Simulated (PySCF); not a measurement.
**One shape, several levels: triplet CH6F2Si2**

We compute a comparison of 6 runs (U-r2SCAN/def2-SVP, U-wB97X/def2-SVP, UBHLYP/def2-SVP, UCAM-B3LYP/def2-SVP, UM06-2X/def2-SVP, UPBE0/def2-SVP) of triplet CH6F2Si2. 

The calculation is run with PySCF 2.14.0.

2 further runs of the same task are left out: 2 set aside as unsound or not needed.

### Step 1. The structure to begin with

The species is CH6F2Si2 (11 atoms), meant as a triplet with charge 0. SMILES of the parent species: `C[SiH](F)[SiH2]F`. The shape is that of a PBE0-D4/def2-TZVP optimisation. This is one conformer, not always the lowest. That shape belongs to the parent species and isn't relaxed for this state.

Bond lengths: C1–Si2 1.858 Å, Si2–F3 1.611 Å, Si2–Si4 2.356 Å, Si4–F5 1.611 Å, C1–H6 1.092 Å, C1–H7 1.093 Å, C1–H8 1.094 Å, Si2–H9 1.488 Å, Si4–H10 1.486 Å, Si4–H11 1.488 Å. Some angles: C1–Si2–F3 109.4°, C1–Si2–Si4 112.1°, F3–Si2–Si4 106.9°, Si2–Si4–F5 107.7°, C1–Si2–H9 110.5°, F3–Si2–H9 107.1°, Si4–Si2–H9 110.7°, Si2–C1–H6 111.3°, Si2–C1–H7 110.9°, Si2–C1–H8 109.7°.

### Step 2. A single-point energy at U-r2SCAN/def2-SVP (run 1)

Input file start.xyz:

```xyz
11
CH6F2Si2
C     -1.172300    -0.839300     0.962300
Si     0.466800     0.003600     0.729000
F      1.654500    -1.044300     1.022200
Si     0.760000     0.771600    -1.478500
F     -0.457100     1.771400    -1.814600
H     -1.281100    -1.689700     0.285600
H     -1.285000    -1.195600     1.988900
H     -1.982400    -0.134000     0.754700
H      0.620900     1.121300     1.699400
H      2.029400     1.521500    -1.666500
H      0.711500    -0.343500    -2.462100
```

Input file run.py:

```python
from pyscf import gto, dft

molecule = gto.M(
    atom='start.xyz',
    spin=2,
    basis='def2-svp',
    max_memory=1860,
    verbose=3,
)

calc0 = dft.UKS(molecule)
calc0.xc = 'r2scan'
calc0.conv_tol = 1e-10
calc0.grids.level = 5
calc0.kernel()
if not calc0.converged:
    calc0 = calc0.newton().run(calc0.mo_coeff, calc0.mo_occ)

e_final = calc0.e_tot
print('E = %.10f Eh' % e_final)
```

Run with:

```sh
$ OMP_NUM_THREADS=1 python run.py
```

Log:

```text
WARN: HOMO -0.0854878544315025 >= LUMO -0.300798262685196

WARN: HOMO -0.0981347964419181 >= LUMO -0.200705375905821

WARN: HOMO -0.0834164327218252 >= LUMO -0.239695863693895

WARN: HOMO -0.0868676802945187 >= LUMO -0.243877264374888

WARN: HOMO -0.0919749880942717 >= LUMO -0.246226492512123

WARN: HOMO -0.0907810935202011 >= LUMO -0.244366781873109

WARN: HOMO -0.090217205389278 >= LUMO -0.243214988038071

WARN: HOMO -0.0904495777779215 >= LUMO -0.24284417666262

WARN: HOMO -0.0905779463938567 >= LUMO -0.242821620438926

WARN: HOMO -0.0905612499628559 >= LUMO -0.242756285150338

WARN: HOMO -0.0905673388830897 >= LUMO -0.242758683164249

WARN: HOMO -0.0905642056208431 >= LUMO -0.24275679974489

WARN: HOMO -0.0905650843370585 >= LUMO -0.242757764173063

WARN: HOMO -0.09056382195728 >= LUMO -0.242756956191743

converged SCF energy = -819.78066170018  <S^2> = 2.0035966  2S+1 = 3.0023967
E = -819.7806617002 Eh
```

Run time: 2.7 min. Hardware: 1 thread of Arm Neoverse V1, shared host; peak memory 0.66 GiB.

### Step 3. A single-point energy at U-wB97X/def2-SVP (run 2)

Input file run.py:

```python
from pyscf import gto, dft

molecule = gto.M(
    atom='''
C     -1.172300    -0.839300     0.962300
Si     0.466800     0.003600     0.729000
F      1.654500    -1.044300     1.022200
Si     0.760000     0.771600    -1.478500
F     -0.457100     1.771400    -1.814600
H     -1.281100    -1.689700     0.285600
H     -1.285000    -1.195600     1.988900
H     -1.982400    -0.134000     0.754700
H      0.620900     1.121300     1.699400
H      2.029400     1.521500    -1.666500
H      0.711500    -0.343500    -2.462100
''',
    max_memory=1860,
    basis='def2-svp',
    verbose=3,
    charge=0,
    spin=2,
)

ks = dft.UKS(molecule)
ks.xc = 'wb97x'
ks.grids.level = 5
ks.conv_tol = 1e-10
ks.kernel()
if not ks.converged:
    ks = ks.newton().run(ks.mo_coeff, ks.mo_occ)

e_tot = ks.e_tot
print('E(%s) = %.9f' % ('WB97X', e_tot))
```

Run with:

```sh
$ OMP_NUM_THREADS=1 python run.py
```

Log:

```text
WARN: HOMO -0.0324648588359504 >= LUMO -0.298186879739106

converged SCF energy = -819.862509283161  <S^2> = 2.0029902  2S+1 = 3.0019928
E(WB97X) = -819.862509283
```

Run time: 2.1 min. Hardware: 1 thread of Arm Neoverse V1, shared host; peak memory 0.61 GiB.

Runs 3 to 5 aren't shown in full; the table further down has their settings and results.

### Step 4. The energy at UPBE0/def2-SVP (run 6)

Input file input.py:

```python
from pyscf import gto, dft

mol = gto.M(
    atom=[
    ('C', (-1.172300, -0.839300, 0.962300)),
    ('Si', (0.466800, 0.003600, 0.729000)),
    ('F', (1.654500, -1.044300, 1.022200)),
    ('Si', (0.760000, 0.771600, -1.478500)),
    ('F', (-0.457100, 1.771400, -1.814600)),
    ('H', (-1.281100, -1.689700, 0.285600)),
    ('H', (-1.285000, -1.195600, 1.988900)),
    ('H', (-1.982400, -0.134000, 0.754700)),
    ('H', (0.620900, 1.121300, 1.699400)),
    ('H', (2.029400, 1.521500, -1.666500)),
    ('H', (0.711500, -0.343500, -2.462100)),
],
    basis='def2-svp',
    spin=2,
    verbose=3,
    max_memory=1860,
)

calc0 = dft.UKS(mol, xc='pbe0')
calc0.conv_tol = 1e-10
calc0.grids.level = 5
calc0.kernel()
if not calc0.converged:
    calc0 = calc0.newton().run(calc0.mo_coeff, calc0.mo_occ)

etot = calc0.e_tot
print('E = %.10f Eh' % etot)
```

Run with:

```sh
$ OMP_NUM_THREADS=1 python input.py
```

Log:

```text
WARN: HOMO -0.0741582870573096 >= LUMO -0.300127851845382

WARN: HOMO -0.122306530432892 >= LUMO -0.220484830800673

WARN: HOMO -0.110575952160242 >= LUMO -0.229531619801046

WARN: HOMO -0.112074714642837 >= LUMO -0.22542465129674

WARN: HOMO -0.114370632761411 >= LUMO -0.222632011438697

WARN: HOMO -0.114276997489374 >= LUMO -0.221379498677091

WARN: HOMO -0.114292440480432 >= LUMO -0.220772326318843

WARN: HOMO -0.11451197117849 >= LUMO -0.220666398372184

WARN: HOMO -0.114553071124787 >= LUMO -0.220696176739668

WARN: HOMO -0.114541196718718 >= LUMO -0.220683044481871

WARN: HOMO -0.114545337461698 >= LUMO -0.22068991008944

WARN: HOMO -0.114541429020504 >= LUMO -0.220686374433333

WARN: HOMO -0.114543564557767 >= LUMO -0.220688822196056

WARN: HOMO -0.114542537159714 >= LUMO -0.220688257457095

WARN: HOMO -0.114542558207698 >= LUMO -0.220687985328802

WARN: HOMO -0.114542612562829 >= LUMO -0.220687984456768

converged SCF energy = -819.452159878338  <S^2> = 2.002359  2S+1 = 3.0015723
E = -819.4521598783 Eh
```

It took 84 s on 1 thread of Arm Neoverse V1, shared host; peak memory 0.61 GiB.

### Step 5. All runs side by side

```tsv
run	level	energy (Eh)	dipole moment (D)	HOMO energy (eV)	⟨S²⟩	wall time
1	U-r2SCAN/def2-SVP	-819.780662	1.65	-2.46	2.004	2.7 min
2	U-wB97X/def2-SVP	-819.862509	1.53	-4.95	2.003	2.1 min
3	UBHLYP/def2-SVP	-819.822563	1.56	-3.67	2.004	94 s
4	UCAM-B3LYP/def2-SVP	-819.864635	1.56	-4.02	2.003	1.9 min
5	UM06-2X/def2-SVP	-819.796104	1.55	-3.77	2.002	3.4 min
6	UPBE0/def2-SVP	-819.452160	1.59	-3.12	2.002	84 s
```

### Step 6. Summary of results

| quantity | value |
| --- | --- |
| run 6: total energy | -819.45216 Eh |
| run 6: dipole moment | 1.59 D |
| run 6: HOMO energy (highest over α and β) | -3.12 eV |
| run 6: ⟨S²⟩ | 2.002 |

In words: The dipole moment (its size) runs from 1.53 D (U-wB97X/def2-SVP) to 1.65 D (U-r2SCAN/def2-SVP). Totals of different functionals can't be ranked against each other. All runs together took 13 min, the longest 3.4 min.
